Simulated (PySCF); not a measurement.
# AuCl3 at other levels of theory

Starting from one script, swap the method and compare what comes out for AuCl3.

Computed with PySCF 2.14.0. Level: method and basis as typed in the scripts.

4 further runs of the same task are left out: 4 that didn't finish.

## Step 1: Starting geometry

AuCl3: 4 atoms, charge 0, spin multiplicity 1.

Bond lengths: Au1–Cl2 2.283 Å, Au1–Cl3 2.296 Å, Au1–Cl4 2.296 Å. Angles: Cl2–Au1–Cl3 97.0°, Cl2–Au1–Cl4 97.0°, Cl3–Au1–Cl4 166.0°.

As a file:

```mol
AuCl3
  3D, bonds by distance, orders not assigned

  4  3  0  0  0  0  0  0  0  0999 V2000
    0.0000    0.0000   -0.1996 Au  0  0
    0.0000    0.0000    2.0836 Cl  0  0
    2.2791    0.0000   -0.4795 Cl  0  0
   -2.2791    0.0000   -0.4795 Cl  0  0
  1  2  8  0
  1  3  8  0
  1  4  8  0
M  END
```

## Step 2: The run that the others are compared with

Input file input.py:

```python
from pyscf import gto, scf, mp

mol = gto.M(
    atom='Au 0 0 -0.1996; Cl 0 0 2.0836; Cl 2.2791 0 -0.4795; Cl -2.2791 0 -0.4795',
    basis='crenbl',
    ecp={'Au': 'crenbl', 'Cl': 'crenbl'},
    charge=0,
    spin=0,
    symmetry=True,
    verbose=4,
)
mf = scf.RHF(mol)
mf.kernel()
mp.MP2(mf).kernel()
mf.dip_moment()
print('orbital energies (hartree):', mf.mo_energy[..., max(0, mol.nelec[1]-3):mol.nelec[0]+3].round(4))
```

Started as:

```console
> python input.py
```

Standard output, cut to the lines that bear on the results:

```text
[lines on the frontier levels of each cycle are left out]
PySCF version 2.14.0

[INPUT] verbose = 4
[INPUT] num. atoms = 4
[INPUT] num. electrons = 40
[INPUT] charge = 0
[INPUT] spin (= nelec alpha-beta = 2S) = 0
[INPUT] symmetry True subgroup None
[INPUT] Mole.unit = angstrom
[INPUT] Symbol           X                Y                Z      unit          X                Y                Z       unit  Magmom
[INPUT]  1 Au     0.000000000000   0.000000000000  -0.199600000000 AA    0.000000000000   0.000000000000  -0.377189334463 Bohr   0.0
[INPUT]  2 Cl     0.000000000000   0.000000000000   2.083600000000 AA    0.000000000000   0.000000000000   3.937433353144 Bohr   0.0
[INPUT]  3 Cl     2.279100000000   0.000000000000  -0.479500000000 AA    4.306874810496   0.000000000000  -0.906123676729 Bohr   0.0
[INPUT]  4 Cl    -2.279100000000   0.000000000000  -0.479500000000 AA   -4.306874810496   0.000000000000  -0.906123676729 Bohr   0.0

nuclear repulsion = 112.935213696518
point group symmetry = C2v
symmetry origin: [-5.46571335e-17  0.00000000e+00  4.86938813e-02]
symmetry axis x: [-0.  1. -0.]
symmetry axis y: [1. 0. 0.]
symmetry axis z: [ 0.  0. -1.]
num. orbitals of irrep A1 = 38
num. orbitals of irrep A2 = 8
num. orbitals of irrep B1 = 17
num. orbitals of irrep B2 = 25
number of shells = 38
number of NR pGTOs = 88
number of NR cGTOs = 88
basis = crenbl
ecp = {'Au': 'crenbl', 'Cl': 'crenbl'}

******** <class 'pyscf.scf.hf_symm.SymAdaptedRHF'> ********
method = SymAdaptedRHF
initial guess = minao
damping factor = 0
level_shift factor = 0
DIIS = <class 'pyscf.scf.diis.CDIIS'>
diis_start_cycle = 1
diis_space = 8
diis_damp = 0
SCF conv_tol = 1e-09
SCF conv_tol_grad = None
SCF max_cycles = 50
direct_scf = True
direct_scf_tol = 1e-13
Freeze 0 electrons in irreps []
    40 free electrons in irreps A1 A2 B1 B2
Set gradient conv threshold to 3.16228e-05
Initial guess from minao.
init E= -97.3527242716922
cycle= 1 E= -178.552522175401  delta_E= -81.2  |g|= 2.25  |ddm|= 54.8
cycle= 2 E= -178.502365318292  delta_E= 0.0502  |g|= 1.96  |ddm|=  9.8
cycle= 3 E= -179.132866151898  delta_E= -0.631  |g|= 0.301  |ddm|= 6.09
cycle= 4 E= -179.154126364495  delta_E= -0.0213  |g|= 0.046  |ddm|= 0.808
cycle= 5 E= -179.155854940442  delta_E= -0.00173  |g|= 0.0219  |ddm|= 0.176
cycle= 6 E= -179.156410968726  delta_E= -0.000556  |g|= 0.0105  |ddm|= 0.114
cycle= 7 E= -179.156581652738  delta_E= -0.000171  |g|= 0.00253  |ddm|= 0.0908
cycle= 8 E= -179.156594671983  delta_E= -1.3e-05  |g|= 0.00111  |ddm|= 0.0165
cycle= 9 E= -179.156597401433  delta_E= -2.73e-06  |g|= 0.000589  |ddm|= 0.00637
cycle= 10 E= -179.156598415871  delta_E= -1.01e-06  |g|= 0.000235  |ddm|= 0.00547
cycle= 11 E= -179.156598527899  delta_E= -1.12e-07  |g|= 8.52e-05  |ddm|= 0.0024
cycle= 12 E= -179.156598531951  delta_E= -4.05e-09  |g|= 1.9e-05  |ddm|= 0.000371
cycle= 13 E= -179.156598532606  delta_E= -6.55e-10  |g|= 6.82e-06  |ddm|= 8.17e-05
Extra cycle  E= -179.156598532647  delta_E= -4.05e-11  |g|= 3.55e-06  |ddm|= 3.44e-05
converged SCF energy = -179.156598532647

******** <class 'pyscf.mp.mp2.RMP2'> ********
nocc = 20, nmo = 88
E(RMP2) = -179.54425423727  E_corr = -0.387655704622972
E(SCS-RMP2) = -179.524019048051  E_corr = -0.367420515404566
E_corr(same-spin) = -0.112807304011154
E_corr(oppo-spin) = -0.274848400611818
Dipole moment(X, Y, Z, Debye):  0.00000,  0.00000, -1.05838
orbital energies (hartree): [-0.4622 -0.4551 -0.4508 -0.135   0.0576  0.157 ]
```

Wall time 3.4 s (1 thread, shared host).

Base result: E(SCF) = -179.156599 Eh, 13 cycles, E(MP2) − E(SCF) = -0.38766 Eh, μ = 1.06 D (of the SCF density).

## Step 3: ROHF

Edit 1 changes SCF type: RHF → ROHF.

input.py: that of step 2 with these lines changed.

```diff
@@ -11,3 +11,3 @@
 )
-mf = scf.RHF(mol)
+mf = scf.ROHF(mol)
 mf.kernel()
```

Started as:

```console
> python input.py
```

Standard output, cut to the lines that bear on the results:

```text
[lines on the frontier levels of each cycle are left out]
[... 31 set-up lines left out, the same as in an earlier log ...]
******** <class 'pyscf.scf.hf_symm.SymAdaptedROHF'> ********
method = SymAdaptedROHF
[... 12 set-up lines left out, the same as in an earlier log ...]
num. doubly occ = 20  num. singly occ = 0
[... 3 set-up lines left out, the same as in an earlier log ...]
init E= -97.352724271692
cycle= 1 E= -178.552522175399  delta_E= -81.2  |g|= 2.25  |ddm|= 38.7
cycle= 2 E= -178.50236531829  delta_E= 0.0502  |g|= 1.96  |ddm|= 6.93
cycle= 3 E= -179.132866151899  delta_E= -0.631  |g|= 0.301  |ddm|=  4.3
cycle= 4 E= -179.154126364497  delta_E= -0.0213  |g|= 0.046  |ddm|= 0.571
cycle= 5 E= -179.155854940444  delta_E= -0.00173  |g|= 0.0219  |ddm|= 0.124
cycle= 6 E= -179.156410968727  delta_E= -0.000556  |g|= 0.0105  |ddm|= 0.0805
cycle= 7 E= -179.156581652739  delta_E= -0.000171  |g|= 0.00253  |ddm|= 0.0642
cycle= 8 E= -179.156594671983  delta_E= -1.3e-05  |g|= 0.00111  |ddm|= 0.0117
cycle= 9 E= -179.156597401432  delta_E= -2.73e-06  |g|= 0.000589  |ddm|= 0.0045
cycle= 10 E= -179.156598415872  delta_E= -1.01e-06  |g|= 0.000235  |ddm|= 0.00387
cycle= 11 E= -179.156598527898  delta_E= -1.12e-07  |g|= 8.52e-05  |ddm|= 0.0017
cycle= 12 E= -179.15659853195  delta_E= -4.05e-09  |g|= 1.9e-05  |ddm|= 0.000262
cycle= 13 E= -179.156598532606  delta_E= -6.57e-10  |g|= 6.82e-06  |ddm|= 5.77e-05
Extra cycle  E= -179.156598532647  delta_E= -4.02e-11  |g|= 3.55e-06  |ddm|= 2.43e-05
converged SCF energy = -179.156598532647

WARN: RMP2 method does not support ROHF method. ROHF object is converted to UHF object and UMP2 method is called.

******** <class 'pyscf.mp.ump2.UMP2'> ********
nocc = (np.int64(20), np.int64(20)), nmo = (88, 88)
E(UMP2) = -179.54425423727  E_corr = -0.387655704622972
E(SCS-UMP2) = -179.524019048051  E_corr = -0.367420515404567
E_corr(same-spin) = -0.112807304011153
E_corr(oppo-spin) = -0.274848400611819
Dipole moment(X, Y, Z, Debye): -0.00000, -0.00000, -1.05838
orbital energies (hartree): [-0.4622 -0.4551 -0.4508 -0.135   0.0576  0.157 ]
```

Run time: 5.2 s. Hardware: 1 thread, shared host.

This run: E(SCF) = -179.156599 Eh (no change), 13 cycles, E(MP2) − E(SCF) = -0.38766 Eh, μ = 1.06 D (of the SCF density).

## Step 4: Stability test

Edit 2 changes step after the SCF: mp2 → stability; point-group symmetry: on → off.

input.py: that of step 2 with these lines changed.

```diff
@@ -1,2 +1,2 @@
-from pyscf import gto, scf, mp
+from pyscf import gto, scf
 
@@ -8,3 +8,2 @@
     spin=0,
-    symmetry=True,
     verbose=4,
@@ -13,3 +12,3 @@
 mf.kernel()
-mp.MP2(mf).kernel()
+mf.stability(internal=True, external=True)
 mf.dip_moment()
```

Started as:

```console
> python input.py
```

Standard output, cut to the lines that bear on the results:

```text
[lines on the frontier levels of each cycle are left out]
[... 7 set-up lines left out, the same as in an earlier log ...]
[INPUT] symmetry False subgroup None
[... 14 set-up lines left out, the same as in an earlier log ...]
******** <class 'pyscf.scf.hf.RHF'> ********
method = RHF
[... 14 set-up lines left out, the same as in an earlier log ...]
init E= -97.3527242716922
cycle= 1 E= -178.5525221754  delta_E= -81.2  |g|= 2.25  |ddm|= 54.8
cycle= 2 E= -178.50236531829  delta_E= 0.0502  |g|= 1.96  |ddm|=  9.8
cycle= 3 E= -179.132866151898  delta_E= -0.631  |g|= 0.301  |ddm|= 6.09
cycle= 4 E= -179.154126364496  delta_E= -0.0213  |g|= 0.046  |ddm|= 0.808
cycle= 5 E= -179.155854940443  delta_E= -0.00173  |g|= 0.0219  |ddm|= 0.176
cycle= 6 E= -179.156410968727  delta_E= -0.000556  |g|= 0.0105  |ddm|= 0.114
cycle= 7 E= -179.156581652737  delta_E= -0.000171  |g|= 0.00253  |ddm|= 0.0908
cycle= 8 E= -179.156594671981  delta_E= -1.3e-05  |g|= 0.00111  |ddm|= 0.0165
cycle= 9 E= -179.156597401434  delta_E= -2.73e-06  |g|= 0.000589  |ddm|= 0.00637
cycle= 10 E= -179.156598415871  delta_E= -1.01e-06  |g|= 0.000235  |ddm|= 0.00547
cycle= 11 E= -179.156598527898  delta_E= -1.12e-07  |g|= 8.52e-05  |ddm|= 0.0024
cycle= 12 E= -179.156598531952  delta_E= -4.05e-09  |g|= 1.9e-05  |ddm|= 0.000371
cycle= 13 E= -179.156598532607  delta_E= -6.55e-10  |g|= 6.82e-06  |ddm|= 8.17e-05
Extra cycle  E= -179.156598532647  delta_E= -3.92e-11  |g|= 3.55e-06  |ddm|= 3.44e-05
converged SCF energy = -179.156598532647
rhf_internal: lowest eigs of H = [0.25614532 0.31221139 0.36741245]
<class 'pyscf.scf.hf.RHF'> wavefunction is stable in the internal stability analysis
rhf_real2complex: lowest eigs of H = [0.04823813 0.06424162 0.06614625]
<class 'pyscf.scf.hf.RHF'> wavefunction is stable in the real -> complex stability analysis
rhf_external: lowest eigs of H = [-0.02379693  0.01115317  0.03328277]
<class 'pyscf.scf.hf.RHF'> wavefunction has an RHF/RKS -> UHF/UKS instability
Dipole moment(X, Y, Z, Debye): -0.00000, -0.00000, -1.05838
orbital energies (hartree): [-0.4622 -0.4551 -0.4508 -0.135   0.0576  0.157 ]
```

It took 9.6 s on 1 thread, shared host.

Result: E(SCF) = -179.156599 Eh (no change), 13 cycles, μ = 1.06 D, internal stable; real -> complex stable; RHF/RKS -> UHF/UKS unstable.

## Step 5: Gradient

Edit 3 changes step after the SCF: mp2 → gradient.

input.py: that of step 2 with these lines changed.

```diff
@@ -1,2 +1,2 @@
-from pyscf import gto, scf, mp
+from pyscf import gto, scf
 
@@ -13,3 +13,3 @@
 mf.kernel()
-mp.MP2(mf).kernel()
+mf.nuc_grad_method().kernel()
 mf.dip_moment()
```

Started as:

```console
> python input.py
```

Standard output, cut to the lines that bear on the results:

```text
[lines on the frontier levels of each cycle are left out]
[... 49 set-up lines left out, the same as in an earlier log ...]
init E= -97.3527242716922
cycle= 1 E= -178.552522175401  delta_E= -81.2  |g|= 2.25  |ddm|= 54.8
cycle= 2 E= -178.502365318292  delta_E= 0.0502  |g|= 1.96  |ddm|=  9.8
cycle= 3 E= -179.132866151898  delta_E= -0.631  |g|= 0.301  |ddm|= 6.09
cycle= 4 E= -179.154126364495  delta_E= -0.0213  |g|= 0.046  |ddm|= 0.808
cycle= 5 E= -179.155854940442  delta_E= -0.00173  |g|= 0.0219  |ddm|= 0.176
cycle= 6 E= -179.156410968726  delta_E= -0.000556  |g|= 0.0105  |ddm|= 0.114
cycle= 7 E= -179.156581652738  delta_E= -0.000171  |g|= 0.00253  |ddm|= 0.0908
cycle= 8 E= -179.156594671983  delta_E= -1.3e-05  |g|= 0.00111  |ddm|= 0.0165
cycle= 9 E= -179.156597401433  delta_E= -2.73e-06  |g|= 0.000589  |ddm|= 0.00637
cycle= 10 E= -179.156598415871  delta_E= -1.01e-06  |g|= 0.000235  |ddm|= 0.00547
cycle= 11 E= -179.156598527899  delta_E= -1.12e-07  |g|= 8.52e-05  |ddm|= 0.0024
cycle= 12 E= -179.156598531951  delta_E= -4.05e-09  |g|= 1.9e-05  |ddm|= 0.000371
cycle= 13 E= -179.156598532606  delta_E= -6.55e-10  |g|= 6.82e-06  |ddm|= 8.17e-05
Extra cycle  E= -179.156598532647  delta_E= -4.05e-11  |g|= 3.55e-06  |ddm|= 3.44e-05
converged SCF energy = -179.156598532647

******** <class 'pyscf.grad.rhf.Gradients'> for <class 'pyscf.scf.hf_symm.SymAdaptedRHF'> ********
unit = Eh/Bohr
--------------- SymAdaptedRHF gradients ---------------
         x                y                z
0 Au     0.0000000000     0.0000000000     0.0079939604
1 Cl     0.0000000000     0.0000000000    -0.0036094218
2 Cl    -0.0066636332     0.0000000000    -0.0021922693
3 Cl     0.0066636332     0.0000000000    -0.0021922693
----------------------------------------------
Dipole moment(X, Y, Z, Debye):  0.00000,  0.00000, -1.05838
orbital energies (hartree): [-0.4622 -0.4551 -0.4508 -0.135   0.0576  0.157 ]
```

Wall time 7 s (1 thread, shared host).

Outcome: E(SCF) = -179.156599 Eh (no change), 13 cycles, μ = 1.06 D.

## Step 6: All runs together

```
           run  E(SCF) (hartree)  from base (eV)  cycles  gap (eV)  SCF dipole (D)                 after the SCF
          base       -179.156599               0      13      8.59            1.06    MP2 correlation -10.549 eV
          ROHF       -179.156599          0.0000      13       n/a            1.06    MP2 correlation -10.549 eV
stability test       -179.156599          0.0000      13      8.59            1.06  unstable: RHF/RKS -> UHF/UKS
      gradient       -179.156599          0.0000      13      8.59            1.06                           n/a
```

Wall time on 1 thread, shared host, start-up included: base 3.4 s; ROHF 5.2 s; stability test 9.6 s; gradient 7 s.

The SCF energy stays the same, to the digits that matter, with ROHF.
